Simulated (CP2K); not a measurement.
Settings test, CP2K on MgHgO₂

Simulated with CP2K 2026.2. This is a test of settings. The cell was built from a prototype and was relaxed with r2SCAN in plane waves (unnamed code). It may be hypothetical. All runs are without spin polarisation.

It is trigonal, R3m (No. 160); conventional cell a = 3.364 Å, c = 17.572 Å, 14.35 Å³ an atom. Mg has 4 O at 1.93–2.02 Å; Hg has 4 O at 2.21–2.26 Å; O has 3 Mg at 2.02 Å and 1 Hg at 2.21 Å; O has 1 Mg at 1.93 Å and 3 Hg at 2.26 Å.

The base run uses PBE in the SZV-MOLOPT-SR basis.

```
&GLOBAL
 PROJECT run
 RUN_TYPE ENERGY_FORCE
 PRINT_LEVEL LOW
&END GLOBAL
&FORCE_EVAL
 METHOD QS
 STRESS_TENSOR ANALYTICAL
 &DFT
  BASIS_SET_FILE_NAME BASIS_MOLOPT
  POTENTIAL_FILE_NAME GTH_POTENTIALS
  &QS
   EXTRAPOLATION USE_GUESS
  &END QS
  &MGRID
   CUTOFF 700
   REL_CUTOFF 50
  &END MGRID
  &XC
   &XC_FUNCTIONAL PBE
   &END XC_FUNCTIONAL
  &END XC
  &KPOINTS
   SCHEME MONKHORST-PACK 5 5 5
   SYMMETRY F
   FULL_GRID F
  &END KPOINTS
  &SCF
   ADDED_MOS 10
   EPS_SCF 1e-6
   MAX_SCF 80
   &DIAGONALIZATION
   &END DIAGONALIZATION
   &MIXING
    METHOD BROYDEN_MIXING
    ALPHA 0.3
   &END MIXING
   &SMEAR
    METHOD FERMI_DIRAC
    ELECTRONIC_TEMPERATURE [K] 232
   &END SMEAR
   &PRINT
    &ITERATION_INFO
    &END ITERATION_INFO
   &END PRINT
  &END SCF
  &PRINT
   &BAND_STRUCTURE
    FILE_NAME bands.bs
    ADDED_MOS 6
    &KPOINT_SET
     UNITS B_VECTOR
     SPECIAL_POINT 0.00000000 0.00000000 0.00000000
     NPOINTS 0
    &END KPOINT_SET
    &KPOINT_SET
     UNITS B_VECTOR
     SPECIAL_POINT -0.50000000 -0.50000000 -0.50000000
     NPOINTS 0
    &END KPOINT_SET
    &KPOINT_SET
     UNITS B_VECTOR
     SPECIAL_POINT -0.50000000 -0.18499029 -0.81500971
     NPOINTS 0
    &END KPOINT_SET
    &KPOINT_SET
     UNITS B_VECTOR
     SPECIAL_POINT -0.18499029 0.18499029 -0.50000000
     NPOINTS 0
    &END KPOINT_SET
    &KPOINT_SET
     UNITS B_VECTOR
     SPECIAL_POINT 0.00000000 0.00000000 -0.50000000
     NPOINTS 0
    &END KPOINT_SET
    &KPOINT_SET
     UNITS B_VECTOR
     SPECIAL_POINT 0.00000000 0.34249515 -0.34249515
     NPOINTS 0
    &END KPOINT_SET
    &KPOINT_SET
     UNITS B_VECTOR
     SPECIAL_POINT -0.34249515 0.00000000 -0.65750485
     NPOINTS 0
    &END KPOINT_SET
    &KPOINT_SET
     UNITS B_VECTOR
     SPECIAL_POINT -0.50000000 0.00000000 -0.50000000
     NPOINTS 0
    &END KPOINT_SET
    &KPOINT_SET
     UNITS B_VECTOR
     SPECIAL_POINT -0.05000000 -0.05000000 -0.05000000
     NPOINTS 0
    &END KPOINT_SET
   &END BAND_STRUCTURE
  &END PRINT
 &END DFT
 &SUBSYS
  &CELL
   A 6.17081185 0.00000000 0.00000000
   B 5.25396659 3.23647245 0.00000000
   C 5.25396659 1.48837180 2.87393515
  &END CELL
  &COORD
   SCALED
   Mg 1.00086763 0.00086763 0.00086763
   Hg 0.49191149 0.49191149 0.49191149
   O 0.36626071 0.36626071 0.36626071
   O 0.89096017 0.89096017 0.89096017
  &END COORD
  &KIND Mg
   BASIS_SET SZV-MOLOPT-SR-GTH
   POTENTIAL GTH-PBE
  &END KIND
  &KIND Hg
   BASIS_SET SZV-MOLOPT-SR-GTH
   POTENTIAL GTH-PBE
  &END KIND
  &KIND O
   BASIS_SET SZV-MOLOPT-SR-GTH
   POTENTIAL GTH-PBE
  &END KIND
 &END SUBSYS
 &PRINT
  &STRESS_TENSOR
  &END STRESS_TENSOR
  &FORCES
  &END FORCES
 &END PRINT
&END FORCE_EVAL
```

Command: `cp2k.psmp -i run.inp`. It took 44 s on 2 threads of Arm Neoverse N1 (shared host), peak memory 0.69 GiB.

It converged with no gap at the points read and a pressure of 11.03 GPa (positive in compression). Pressures on CP2K's grid carry noise of some tenths of a GPa.

Each further run moved one setting: CUTOFF (density grid cutoff in Ry); ALPHA (mixing weight); EPS_SCF (SCF threshold); ELECTRONIC_TEMPERATURE (smearing temperature in K). Changes are from the base run, which isn't itself converged in every setting; energies of another Hamiltonian, functional, basis or charge aren't compared, and those at a high electronic temperature are mostly its entropy term. CP2K's gap is over the listed points.

| setting | how it ended | gap change (eV) | energy change (meV/atom) | pressure change (GPa) | time (s) |
| --- | --- | --- | --- | --- | --- |
| CUTOFF = 280 | converged | 0.00 | -204.9 | 0.33 | 31 |
| CUTOFF = 1000 | converged | 0.00 | 24.2 | -0.46 | 61 |
| ALPHA = 0.6 | converged | 0.00 | 0.0 | 0.00 | 40 |
| EPS_SCF = 1e-9 | converged | 0.00 | 0.0 | 0.00 | 69 |
| ELECTRONIC_TEMPERATURE = 1000 | converged | 0.00 | -1.2 | 0.03 | 48 |
| CUTOFF = 60 (poor on purpose) | converged | 0.00 | 36872.1 | -917.23 | 21 |

ALPHA = 0.6 changes nothing that matters here. EPS_SCF = 1e-9 changes nothing that matters here.

Spin-orbit coupling is left out, which matters wherever the heavy atoms make up the band edges.
